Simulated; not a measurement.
# GaTeCl3: one candidate structure, part 2 of 3

Where does GaTeCl3 go from the start given, tetragonal perovskite type (P4mm, No. 99)?

DFT PBE, scalar-relativistic, plane waves, PAW.

**3. Rough relaxation on the coarse mesh**

The input, input.yaml:

```yaml
crystal:
  lattice:
    - [4.7738491379, 0.0, 0.0]
    - [0.0, 4.7738491379, 0.0]
    - [0.0, 0.0, 4.8336718088]
  atoms:
    - { symbol: Ga, position: [0.5, 0.5, 0.515] }
    - { symbol: Te, position: [0.0, 0.0, 0.0] }
    - { symbol: Cl, position: [0.5, 0.5, 0.975] }
    - { symbol: Cl, position: [0.0, 0.5, 0.485] }
    - { symbol: Cl, position: [0.5, 0.0, 0.485] }
basis:
  ecutwfc: 420
kpoints:
  mp_grid: { grid: [4, 4, 4] }
hamiltonian:
  xc: pbe
scf:
  occupations: { method: gaussian, width: 0.1 }
  lower_state_search: "off"
output:
  forces: true
  stress: true
  eigenvalues: true
relax:
  adjacent_minimum: "off"
  f_tol: 0.04
  max_steps: 70
  cell: { stress_tol: 0.4 }
```

Command:

```console
> dft run input.yaml --threads 1 --pin off --max-ram 2560MiB --backend cpu --events-out ev --progress --plain --runs-dir out
```

Standard output:

```text
Warning: RAYON_NUM_THREADS=1 ignored (pool sized by the plan → 1); use --threads N
Engine: dft, aarch64-unknown-linux-gnu
[... 5 set-up lines as earlier in the session ...]
  parameter kappa = 0.804
  parameter beta = 0.06672455060314922
  exchange = pbe_x(kappa = kappa, mu = beta*pi^2/3)
  correlation = pbe_c(beta = beta)
Crystal: 5 atoms, lattice volume = 110.158 Å³
Basis set: ecut = 420 eV, 2113 PW (Γ), exchange–correlation on 64×64×72 points (8 copies of the dense FFT grid, shifted against one another)
Bands: 30, of which v1, the nominal top of the filled ones, is band 25 counted from 1 (24 counted from 0)
[... 1 set-up line as earlier in the session ...]
Space group: P4mm (ITA 99), of the structure as read, at distance tolerance 4.8e-5 Å
k-points: 18 of 64 (time reversal used)
Non-local potential: Ga, projectors of the file, l = 0: 2, l = 1: 2, l = 2: 3, l = 3: 1
Non-local potential: Te, projectors of the file, l = 0: 2, l = 1: 2, l = 2: 2, l = 3: 2
Non-local potential: Cl, projectors of the file, l = 0: 2, l = 1: 2, l = 2: 2
PAW form: soft (Blöchl's): semilocal exchange-correlation on the pseudo side does not see the compensation charge
PAW one-centre angular grid: Ga, 590 points (default); XC on 64 Gauss nodes
PAW one-centre angular grid: Te, 590 points (default); XC on 64 Gauss nodes
PAW one-centre angular grid: Cl, 110 points (default); XC on 64 Gauss nodes
Initial density: superposition of atomic densities (neutral atoms: chi_scale 0, normalization atom), corrected by the library's trained network
Initial wavefunctions: pseudopotential atomic-orbital guess
Functional: x = pbe(κ = 0.804, μ = 0.2195149727645171), c = pbe(β = 0.06672455060314922)
SCF iter   1: F=—  HF=-14002.117220 eV  |F-HF|=—  |Δ(HF+E_count)|=         —  Δρ=5.15e-3  dr2=7.26e-2  ethr=1.77e-3  ⟨swp⟩=6.7  Hψ=2554  notcnv=0
preconditioner: auto → Kerker (q_TF=auto, 2.392 Å⁻¹)  [metal: Δε(μ)=0.009 eV  Ē_g=12.592 eV  σ=0.100 eV  W_gap=0.05  n_scr=26 (ndim 8)  ℏωp=22.4 eV  f_vac=0.000  D(μ)=6.89/eV (n_scr^D=80)]
SCF iter   2: F=—  HF=-14002.106905 eV  |F-HF|=—  |Δ(HF+E_count)|=   1.03e-2  Δρ=1.69e-3  dr2=5.16e-3  ethr=1.45e-4  ⟨swp⟩=1.0  Hψ=684  notcnv=0
SCF iter   3: F=—  HF=-14002.105951 eV  |F-HF|=—  |Δ(HF+E_count)|=   9.54e-4  Δρ=6.50e-4  dr2=1.36e-3  ethr=1.03e-5  ⟨swp⟩=2.0  Hψ=671  notcnv=0
SCF iter   4: F=—  HF=-14002.105701 eV  |F-HF|=—  |Δ(HF+E_count)|=   2.50e-4  Δρ=3.12e-4  dr2=2.99e-4  ethr=2.72e-6  ⟨swp⟩=2.0  Hψ=692  notcnv=0
SCF iter   5: F=—  HF=-14002.105671 eV  |F-HF|=—  |Δ(HF+E_count)|=   2.94e-5  Δρ=1.16e-4  dr2=1.45e-5  ethr=5.98e-7  ⟨swp⟩=2.1  Hψ=772  notcnv=0
SCF iter   6: F=—  HF=-14002.105676 eV  |F-HF|=—  |Δ(HF+E_count)|=   4.79e-6  Δρ=3.25e-5  dr2=1.81e-6  ethr=2.90e-8  ⟨swp⟩=2.6  Hψ=883  notcnv=0
SCF iter   7: F=-14002.105677 eV  HF=-14002.105677 eV  |F-HF|=7.15e-8  |Δ(HF+E_count)|=   7.51e-7  Δρ=7.37e-6  dr2=8.26e-8  ethr=2.00e-10  ⟨swp⟩=5.3  Hψ=2669  notcnv=0
SCF 1 converged in 7 iterations: F = -14002.105677 eV  dr2 = 8.26e-8
relax step   1: F+E_penalty+E_count = -14002.10567694 eV  Δ(F+E_penalty+E_count) = +0.000e0 eV  max|allowed force component| = 1.100e0 eV/Å  Δτ_max = 0.0000 Å  P = +6.552 GPa  Ω = 110.158 Å³  (7 SCF iters, dr2 threshold 1.00e-7 eV, accepted)
Crystal: 5 atoms, lattice volume = 119.271 Å³
Basis set: ecut = 420 eV, 2357 PW (Γ), exchange–correlation on 64×64×72 points (8 copies of the dense FFT grid, shifted against one another)
Initial density: handed on by an earlier stage of this run
Initial wavefunctions: those handed on with the density
iter 1 solved again at ethr=2.28e-4 eV; its pass at ethr=3.10e-3 eV (dr2=1.14e-1 eV) is discarded
SCF iter   1: F=—  HF=-14002.387663 eV  |F-HF|=—  |Δ(HF+E_count)|=         —  Δρ=6.96e-3  dr2=1.12e-1  ethr=2.28e-4  ⟨swp⟩=1.0  Hψ=2788  notcnv=0
preconditioner: auto → Kerker (q_TF=auto, 2.360 Å⁻¹)  [metal: Δε(μ)=0.004 eV  Ē_g=12.207 eV  σ=0.100 eV  W_gap=0.02  n_scr=26 (ndim 8)  ℏωp=21.5 eV  f_vac=0.006  D(μ)=7.77/eV (n_scr^D=80)]
SCF iter   2: F=—  HF=-14002.373203 eV  |F-HF|=—  |Δ(HF+E_count)|=   1.45e-2  Δρ=3.79e-3  dr2=3.97e-2  ethr=2.24e-4  ⟨swp⟩=1.7  Hψ=559  notcnv=0
SCF iter   3: F=—  HF=-14002.365687 eV  |F-HF|=—  |Δ(HF+E_count)|=   7.52e-3  Δρ=7.01e-4  dr2=1.27e-3  ethr=7.95e-5  ⟨swp⟩=2.1  Hψ=662  notcnv=0
SCF iter   4: F=—  HF=-14002.365618 eV  |F-HF|=—  |Δ(HF+E_count)|=   6.93e-5  Δρ=4.25e-4  dr2=1.77e-4  ethr=2.54e-6  ⟨swp⟩=2.0  Hψ=910  notcnv=0
SCF iter   5: F=—  HF=-14002.365511 eV  |F-HF|=—  |Δ(HF+E_count)|=   1.07e-4  Δρ=1.39e-4  dr2=3.82e-5  ethr=3.53e-7  ⟨swp⟩=2.0  Hψ=893  notcnv=0
SCF iter   6: F=—  HF=-14002.365515 eV  |F-HF|=—  |Δ(HF+E_count)|=   4.10e-6  Δρ=5.58e-5  dr2=6.65e-6  ethr=7.65e-8  ⟨swp⟩=2.1  Hψ=746  notcnv=0
SCF iter   7: F=-14002.365518 eV  HF=-14002.365518 eV  |F-HF|=2.01e-7  |Δ(HF+E_count)|=   3.13e-6  Δρ=1.43e-5  dr2=4.19e-7  ethr=1.00e-9  ⟨swp⟩=5.4  Hψ=2826  notcnv=0
SCF 2 converged in 7 iterations: F = -14002.365518 eV  dr2 = 4.19e-7
relax step   2: F+E_penalty+E_count = -14002.36551804 eV  Δ(F+E_penalty+E_count) = -2.598e-1 eV  max|allowed force component| = 3.488e-1 eV/Å  Δτ_max = 0.0547 Å  P = +1.965 GPa  Ω = 119.271 Å³  energy of the carried Pulay correction = -1.191e-3 eV  (7 SCF iters, dr2 threshold 5.00e-7 eV, accepted)
Crystal: 5 atoms, lattice volume = 123.783 Å³
Basis set: ecut = 420 eV, 2421 PW (Γ), exchange–correlation on 64×64×72 points (8 copies of the dense FFT grid, shifted against one another)
iter 1 solved again at ethr=8.14e-5 eV; its pass at ethr=3.10e-3 eV (dr2=4.07e-2 eV) is discarded
SCF iter   1: F=—  HF=-14002.407700 eV  |F-HF|=—  |Δ(HF+E_count)|=         —  Δρ=3.37e-3  dr2=3.99e-2  ethr=8.14e-5  ⟨swp⟩=1.0  Hψ=2739  notcnv=0
preconditioner: auto → Kerker (q_TF=auto, 2.346 Å⁻¹)  [metal: Δε(μ)=0.004 eV  Ē_g=12.042 eV  σ=0.100 eV  W_gap=0.02  n_scr=26 (ndim 8)  ℏωp=21.1 eV  f_vac=0.007  D(μ)=7.97/eV (n_scr^D=80)]
SCF iter   2: F=—  HF=-14002.403784 eV  |F-HF|=—  |Δ(HF+E_count)|=   3.92e-3  Δρ=1.78e-3  dr2=1.19e-2  ethr=7.98e-5  ⟨swp⟩=1.0  Hψ=540  notcnv=0
SCF iter   3: F=—  HF=-14002.402188 eV  |F-HF|=—  |Δ(HF+E_count)|=   1.60e-3  Δρ=5.38e-4  dr2=4.96e-4  ethr=2.38e-5  ⟨swp⟩=2.0  Hψ=829  notcnv=0
SCF iter   4: F=—  HF=-14002.401931 eV  |F-HF|=—  |Δ(HF+E_count)|=   2.57e-4  Δρ=2.24e-4  dr2=1.20e-4  ethr=9.92e-7  ⟨swp⟩=2.0  Hψ=772  notcnv=0
SCF iter   5: F=—  HF=-14002.401921 eV  |F-HF|=—  |Δ(HF+E_count)|=   1.03e-5  Δρ=9.18e-5  dr2=1.92e-5  ethr=2.40e-7  ⟨swp⟩=2.4  Hψ=816  notcnv=0
SCF iter   6: F=—  HF=-14002.401916 eV  |F-HF|=—  |Δ(HF+E_count)|=   5.13e-6  Δρ=2.08e-5  dr2=9.13e-7  ethr=3.85e-8  ⟨swp⟩=2.0  Hψ=882  notcnv=0
SCF iter   7: F=-14002.401916 eV  HF=-14002.401916 eV  |F-HF|=2.44e-8  |Δ(HF+E_count)|=   5.93e-7  Δρ=6.47e-6  dr2=1.19e-7  ethr=1.00e-9  ⟨swp⟩=7.2  Hψ=2562  notcnv=0
SCF 3 converged in 7 iterations: F = -14002.401916 eV  dr2 = 1.19e-7
relax step   3: F+E_penalty+E_count = -14002.40191632 eV  Δ(F+E_penalty+E_count) = -3.640e-2 eV  max|allowed force component| = 9.639e-2 eV/Å  Δτ_max = 0.0139 Å  P = +0.401 GPa  Ω = 123.783 Å³  energy of the carried Pulay correction = -1.746e-3 eV  (7 SCF iters, dr2 threshold 5.00e-7 eV, accepted)
[... from here on, the SCF cycles and remarks between the steps are left out ...]
relax step   4: F+E_penalty+E_count = -14002.40606365 eV  Δ(F+E_penalty+E_count) = -4.147e-3 eV  max|allowed force component| = 1.917e-2 eV/Å  Δτ_max = 0.0017 Å  P = -0.004 GPa  Ω = 125.256 Å³  energy of the carried Pulay correction = -1.923e-3 eV  (6 SCF iters, dr2 threshold 5.00e-7 eV, accepted)
relax step   5: F+E_penalty+E_count = -14002.40934992 eV  Δ(F+E_penalty+E_count) = -3.286e-3 eV  max|allowed force component| = 7.016e-2 eV/Å  Δτ_max = 0.0046 Å  P = -0.212 GPa  Ω = 126.225 Å³  energy of the carried Pulay correction = -2.038e-3 eV  (9 SCF iters, accepted)
relax step   6: F+E_penalty+E_count = -14002.41581588 eV  Δ(F+E_penalty+E_count) = -6.466e-3 eV  max|allowed force component| = 3.178e-1 eV/Å  Δτ_max = 0.0292 Å  P = -0.591 GPa  Ω = 128.873 Å³  energy of the carried Pulay correction = -2.348e-3 eV  (8 SCF iters, dr2 threshold 3.08e-7 eV, accepted)
relax step   7: F+E_penalty+E_count = -14002.43177236 eV  Δ(F+E_penalty+E_count) = -1.596e-2 eV  max|allowed force component| = 4.801e-1 eV/Å  Δτ_max = 0.0562 Å  P = -0.719 GPa  Ω = 130.528 Å³  energy of the carried Pulay correction = -2.538e-3 eV  (8 SCF iters, dr2 threshold 5.00e-7 eV, accepted)
relax step   8: F+E_penalty+E_count = -14002.47804717 eV  Δ(F+E_penalty+E_count) = -4.627e-2 eV  max|allowed force component| = 5.878e-1 eV/Å  Δτ_max = 0.0544 Å  P = -0.795 GPa  Ω = 132.491 Å³  energy of the carried Pulay correction = -2.760e-3 eV  (8 SCF iters, dr2 threshold 5.00e-7 eV, accepted)
relax step   9: F+E_penalty+E_count = -14002.51573529 eV  Δ(F+E_penalty+E_count) = -3.769e-2 eV  max|allowed force component| = 5.387e-1 eV/Å  Δτ_max = 0.0837 Å  P = -1.182 GPa  Ω = 133.323 Å³  energy of the carried Pulay correction = -2.853e-3 eV  (9 SCF iters, dr2 threshold 5.00e-7 eV, accepted)
relax step  10: F+E_penalty+E_count = -14002.53266491 eV  Δ(F+E_penalty+E_count) = -1.693e-2 eV  max|allowed force component| = 6.381e-1 eV/Å  Δτ_max = 0.0882 Å  P = +0.155 GPa  Ω = 131.219 Å³  energy of the carried Pulay correction = -2.616e-3 eV  (8 SCF iters, dr2 threshold 5.00e-7 eV, accepted)
relax step  11: F+E_penalty+E_count = -14002.55329067 eV  Δ(F+E_penalty+E_count) = -2.063e-2 eV  max|allowed force component| = 3.643e-2 eV/Å  Δτ_max = 0.0421 Å  P = +0.308 GPa  Ω = 129.281 Å³  energy of the carried Pulay correction = -2.395e-3 eV  (7 SCF iters, dr2 threshold 5.00e-7 eV, accepted)
relax step  12: F+E_penalty+E_count = -14002.63193135 eV  Δ(F+E_penalty+E_count) = -7.864e-2 eV  max|allowed force component| = 3.738e-2 eV/Å  Δτ_max = 0.0000 Å  P = +1.145 GPa  Ω = 129.281 Å³  stress off target by 2.52e0 GPa  SCF on the basis re-selected at this cell (its energy is not comparable with the rows above)  (8 SCF iters)
relax step  13: F+E_penalty+E_count = -14002.70094500 eV  Δ(F+E_penalty+E_count) = -6.901e-2 eV  max|allowed force component| = 1.157e-1 eV/Å  Δτ_max = 0.0687 Å  P = +1.036 GPa  Ω = 132.821 Å³  energy of the carried Pulay correction = -4.210e-4 eV  (7 SCF iters, dr2 threshold 5.00e-7 eV, accepted)
relax step  14: F+E_penalty+E_count = -14002.76212966 eV  Δ(F+E_penalty+E_count) = -6.118e-2 eV  max|allowed force component| = 1.204e-1 eV/Å  Δτ_max = 0.0757 Å  P = +0.395 GPa  Ω = 136.794 Å³  energy of the carried Pulay correction = -9.668e-4 eV  (8 SCF iters, dr2 threshold 5.00e-7 eV, accepted)
relax step  15: F+E_penalty+E_count = -14002.80258871 eV  Δ(F+E_penalty+E_count) = -4.046e-2 eV  max|allowed force component| = 1.750e-1 eV/Å  Δτ_max = 0.0649 Å  P = +0.600 GPa  Ω = 139.539 Å³  energy of the carried Pulay correction = -1.379e-3 eV  (7 SCF iters, dr2 threshold 5.00e-7 eV, accepted)
relax step  16: F+E_penalty+E_count = -14002.82921917 eV  Δ(F+E_penalty+E_count) = -2.663e-2 eV  max|allowed force component| = 2.915e-2 eV/Å  Δτ_max = 0.0400 Å  P = +0.291 GPa  Ω = 144.235 Å³  energy of the carried Pulay correction = -2.198e-3 eV  (7 SCF iters, dr2 threshold 5.00e-7 eV, accepted)
relax step  17: F+E_penalty+E_count = -14002.83290444 eV  Δ(F+E_penalty+E_count) = -3.685e-3 eV  max|allowed force component| = 7.714e-3 eV/Å  Δτ_max = 0.0342 Å  P = -0.177 GPa  Ω = 149.001 Å³  energy of the carried Pulay correction = -3.164e-3 eV  (7 SCF iters, dr2 threshold 5.00e-7 eV, accepted)
relax step  18: F+E_penalty+E_count = -14002.85487774 eV  Δ(F+E_penalty+E_count) = -2.197e-2 eV  max|allowed force component| = 1.125e-2 eV/Å  Δτ_max = 0.0000 Å  P = +0.041 GPa  Ω = 149.001 Å³  stress off target by 4.36e-1 GPa  SCF on the basis re-selected at this cell (its energy is not comparable with the rows above)  (7 SCF iters)
relax step  19: F+E_penalty+E_count = -14002.86202035 eV  Δ(F+E_penalty+E_count) = -7.143e-3 eV  max|allowed force component| = 3.065e-2 eV/Å  Δτ_max = 0.0170 Å  P = +0.102 GPa  Ω = 150.783 Å³  energy of the carried Pulay correction = -1.795e-4 eV  (7 SCF iters, dr2 threshold 4.74e-7 eV, accepted)
relax step  20: F+E_penalty+E_count = -14002.86847631 eV  Δ(F+E_penalty+E_count) = -6.456e-3 eV  max|allowed force component| = 9.267e-2 eV/Å  Δτ_max = 0.0474 Å  P = +0.239 GPa  Ω = 155.593 Å³  energy of the carried Pulay correction = -7.341e-4 eV  (9 SCF iters, accepted)
relax step  21: F+E_penalty+E_count = -14002.87256682 eV  Δ(F+E_penalty+E_count) = -4.091e-3 eV  max|allowed force component| = 1.224e-2 eV/Å  Δτ_max = 0.0274 Å  P = +0.004 GPa  Ω = 160.279 Å³  energy of the carried Pulay correction = -1.358e-3 eV  (6 SCF iters, dr2 threshold 5.00e-7 eV, accepted)
relax step  22: F+E_penalty+E_count = -14002.87268285 eV  Δ(F+E_penalty+E_count) = -1.160e-4 eV  max|allowed force component| = 2.401e-2 eV/Å  Δτ_max = 0.0215 Å  P = +0.007 GPa  Ω = 162.084 Å³  energy of the carried Pulay correction = -1.622e-3 eV  (8 SCF iters, accepted)
Basis set: ecut = 420 eV, 3179 PW (Γ), exchange–correlation on 64×64×108 points (8 copies of the dense FFT grid, shifted against one another)
iter 1 solved again at ethr=1.71e-7 eV; its pass at ethr=3.10e-3 eV (dr2=8.53e-5 eV) is discarded
SCF iter   1: F=—  HF=-14002.862512 eV  |F-HF|=—  |Δ(HF+E_count)|=         —  Δρ=5.67e-4  dr2=2.00e-5  ethr=1.71e-7  ⟨swp⟩=3.0  Hψ=3869  notcnv=0
preconditioner: auto → LDOS  [insulator: Δε(μ)=0.389 eV  Ē_g=12.106 eV  σ=0.100 eV  W_gap=0.79  n_scr=36 (ndim 8)  ℏωp=18.4 eV  f_vac=0.191  D(μ)=3.02/eV (n_scr^D=16)  ε∞_Penn≈3.3  β→1.0]
SCF iter   2: F=—  HF=-14002.874885 eV  |F-HF|=—  |Δ(HF+E_count)|=   1.24e-2  Δρ=3.48e-5  dr2=7.62e-6  ethr=3.99e-8  ⟨swp⟩=3.0  Hψ=1125  notcnv=0
SCF iter   3: F=—  HF=-14002.874880 eV  |F-HF|=—  |Δ(HF+E_count)|=   4.74e-6  Δρ=2.35e-5  dr2=9.66e-7  ethr=1.52e-8  ⟨swp⟩=2.0  Hψ=733  notcnv=0
SCF iter   4: F=—  HF=-14002.874901 eV  |F-HF|=—  |Δ(HF+E_count)|=   2.09e-5  Δρ=1.41e-5  dr2=8.22e-7  ethr=1.93e-9  ⟨swp⟩=2.0  Hψ=882  notcnv=0
SCF iter   5: F=—  HF=-14002.874901 eV  |F-HF|=—  |Δ(HF+E_count)|=   9.80e-8  Δρ=2.03e-6  dr2=1.69e-8  ethr=1.64e-9  ⟨swp⟩=2.0  Hψ=725  notcnv=0
SCF iter   6: F=-14002.874901 eV  HF=-14002.874901 eV  |F-HF|=1.60e-10  |Δ(HF+E_count)|=   8.45e-9  Δρ=1.00e-6  dr2=2.98e-9  ethr=6.40e-12  ⟨swp⟩=6.8  Hψ=2427  notcnv=0
SCF 23 converged in 6 iterations: F = -14002.874901 eV  dr2 = 2.98e-9
relax step  23: F+E_penalty+E_count = -14002.87490138 eV  Δ(F+E_penalty+E_count) = -2.219e-3 eV  max|allowed force component| = 2.267e-2 eV/Å  Δτ_max = 0.0000 Å  P = +0.013 GPa  Ω = 162.084 Å³  stress off target by 8.73e-2 GPa  SCF on the basis re-selected at this cell (its energy is not comparable with the rows above)  (6 SCF iters)
basis re-selected at this cell: Δ(F+E_penalty+E_count) = -2.219e-3 eV, ΔP = +0.007 GPa vs the last step (what re-selecting the basis moved, of the pressure what is left beyond the Pulay correction that the steps carried, after the strain that the cell walked since its last selection, with what the two solves' SCF thresholds leave and, on support functions, any second-order correction that the steps lacked; it is no measure of the basis error at this ecutwfc). The dense FFT grid was sized anew with the basis: this SCF ran on 32×32×54 points, the steps before it on 32×32×50, so part of this shift can come from that change (see relax.cell in the input reference). This SCF's stress stands 8.73e-2 GPa from its target on what of the cell is left free (relax.cell.stress_tol is 4.00e-1 GPa) and its largest allowed force component is 2.27e-2 eV/Å (relax.f_tol is 4.00e-2 eV/Å): within both
SCF converged after 6 iterations
Free energy (F): -14002.874901 eV
Harris-Foulkes:  -14002.874901 eV  (|F-HF|=1.60e-10)
Internal energy: -14002.859780 eV  (E = F + TS)
E sigma→0 (E₀):  -14002.867341 eV
Entropy (-TS):   -0.015121 eV (-3.024 meV/atom)
Fermi energy:    3.056483 eV
--- Per-component energies (eV) ---
  E_band       = -555.009780
  E_kinetic    = 773.891388
  E_local      = -5592.156744  (includes V_loc(G=0)·N_el)
  E_nonlocal   = 203.980678
  E_hartree    = 2684.889229
  E_xc         = -509.659037
  E_vxc        = -521.424348  (∫ρ·V_xc dr)
  E_paw        = -8632.933607  (= ΣΔE_a)
  E_vpaw       = -789.077551  (= ΣTr[D̂ρ^β])
  E_aug_tail   = -0.000020  (compensation charges beyond the density's cutoff)
  E_ewald      = -2930.871666
  E_smearing   = -0.015121  (= −TS)
  E_closure    = -0.000000  (closes the sum)
  Σ components = -14002.874901   (vs F -14002.874901, Δ=0.00e0)
--- Forces (eV/Å), atoms counted from 1 ---
  atom   1  Ga    -0.00000000    -0.00000000    -0.02267771
  atom   2  Te     0.00000000     0.00000000     0.00550828
  atom   3  Cl     0.00000000     0.00000000     0.01343523
  atom   4  Cl     0.00000000    -0.00000000     0.00185939
  atom   5  Cl    -0.00000000     0.00000000     0.00185939
  max |Σ_I F_I| component: 1.54e-5 eV/Å
--- Stress (GPa, compression-positive) ---
       -0.023513       0.000000       0.000000
        0.000000      -0.023513       0.000000
        0.000000       0.000000       0.087314
  P = ⅓ Tr σ = 0.0134 GPa (0.134 kbar)
--- Band table (eV; the first three rows and the last of 18) ---
  k-point 0: bands = ["-33.2278", "-33.2254", "-32.9770", "-32.9770", "-32.8938", "-13.4586", "-13.3146", "-13.1335", "-12.6561", "-12.6561", "-12.5914", "-12.1365", "-11.1936", "-6.5545", "-3.2772", "-2.6044", "-2.6044", "-1.0158", "-1.0158", "-0.4286", "0.3889", "0.9158", "0.9158", "1.6369", "2.9504", "3.9134", "3.9134", "7.3445", "8.2230", "8.4548"]
  k-point 1: bands = ["-33.2278", "-33.2254", "-32.9770", "-32.9770", "-32.8938", "-13.4585", "-13.3138", "-13.1335", "-12.6561", "-12.6561", "-12.5914", "-12.1380", "-11.1936", "-6.5548", "-3.2603", "-2.6029", "-2.6029", "-1.0192", "-1.0192", "-0.4633", "0.3881", "0.9165", "0.9165", "1.6972", "2.8418", "3.9126", "3.9126", "7.6062", "8.2679", "8.5192"]
  k-point 2: bands = ["-33.2278", "-33.2254", "-32.9770", "-32.9770", "-32.8938", "-13.4585", "-13.3130", "-13.1335", "-12.6561", "-12.6561", "-12.5914", "-12.1394", "-11.1936", "-6.5551", "-3.2432", "-2.6014", "-2.6014", "-1.0227", "-1.0227", "-0.4974", "0.3872", "0.9172", "0.9172", "1.7630", "2.7326", "3.9118", "3.9118", "7.8623", "8.3152", "8.5887"]
  k-point 17: bands = ["-33.2268", "-33.2257", "-32.9771", "-32.9771", "-32.8934", "-13.3984", "-12.9293", "-12.9293", "-12.6916", "-12.6012", "-12.2753", "-12.0662", "-12.0662", "-6.4823", "-5.7019", "-1.9118", "-1.8986", "-1.8986", "-1.4396", "-0.2297", "-0.2297", "0.5477", "1.8282", "2.9856", "3.7313", "3.7313", "5.0837", "7.4343", "7.4343", "9.0125"]
--- Relaxed structure (20 steps of the walk, 20 accepted, 3 SCFs on fresh bases) ---
  F+E_penalty+E_count = -14002.87490138 eV   max|allowed force component| = 2.267e-2 eV/Å   (the final SCF, on the basis selected at the relaxed cell)
  cell:  # Å, volume = 162.0839 Å³
    - [4.525758042016411, 3.8359033682805624e-34, 5.101751479813149e-32]
    - [1.1507710104841689e-33, 4.525758042016411, 0.0]
    - [5.165683202616754e-32, 0.0, 7.9132913803887615]
  atoms:
    - { symbol: Ga, position: [0.5, 0.5, 0.6064353259813281] }
    - { symbol: Te, position: [-3.904730524734993e-33, 0.0, -0.0512046547190204] }
    - { symbol: Cl, position: [0.5, 0.5, 0.8927087039498968] }
    - { symbol: Cl, position: [-8.23508323245802e-34, 0.5, 0.5060303123938977] }
    - { symbol: Cl, position: [0.5, 5.345529420184391e-51, 0.5060303123938977] }
```

Wall time 4.9 min (1 thread of Arm Neoverse N1, shared host); peak memory 0.42 GiB.

The steps of the relaxation:

```
step  energy from step 1 (eV/cell)  largest force component (eV/Å)  pressure (GPa)  volume (Å³)
   1                        0.0000                          1.1004            6.55       110.16
   2                       -0.2598                          0.3488            1.96       119.27
   3                       -0.2962                          0.0964            0.40       123.78
   4                       -0.3004                          0.0192            0.00       125.26
   5                       -0.3037                          0.0702           -0.21       126.22
   6                       -0.3101                          0.3178           -0.59       128.87
   7                       -0.3261                          0.4801           -0.72       130.53
   8                       -0.3724                          0.5878           -0.80       132.49
   9                       -0.4101                          0.5387           -1.18       133.32
  10                       -0.4270                          0.6381            0.16       131.22
  11                       -0.4476                          0.0364            0.31       129.28
  12                       -0.5263                          0.0374            1.14       129.28
  13                       -0.5953                          0.1157            1.04       132.82
  14                       -0.6565                          0.1204            0.40       136.79
  15                       -0.6969                          0.1751            0.60       139.54
  16                       -0.7235                          0.0292            0.29       144.23
  17                       -0.7272                          0.0077           -0.18       149.00
  18                       -0.7492                          0.0113            0.04       149.00
  19                       -0.7563                          0.0306            0.10       150.78
  20                       -0.7628                          0.0927            0.24       155.59
  21                       -0.7669                          0.0122            0.00       160.28
  22                       -0.7670                          0.0240            0.01       162.08
  23                       -0.7692                          0.0227            0.01       162.08
```

Step 1 is the start. Steps 12, 18, 23 each repeat the geometry before them on a plane-wave basis chosen anew, so the energy can jump there without any move.

|  | before | after | change |
| --- | --- | --- | --- |
| a (Å) | 4.774 | 4.526 | -5.2 % |
| b (Å) | 4.774 | 4.526 | -5.2 % |
| c (Å) | 4.834 | 7.913 | +63.7 % |
| volume (Å³/atom) | 22.03 | 32.42 | +47.1 % |
| shortest distance (Å) | 2.223 | 2.265 | +1.9 % |
| space group (0.01 Å) | P4mm | P4mm | same |

The end holds layers, chains or molecules that no bond joins, and this functional has no dispersion term, so the space between them comes out too large.

Forces and stress were held to the start's 8 operations: a distortion of lower symmetry was not tested.

(Part 2 of 3 ends here.)
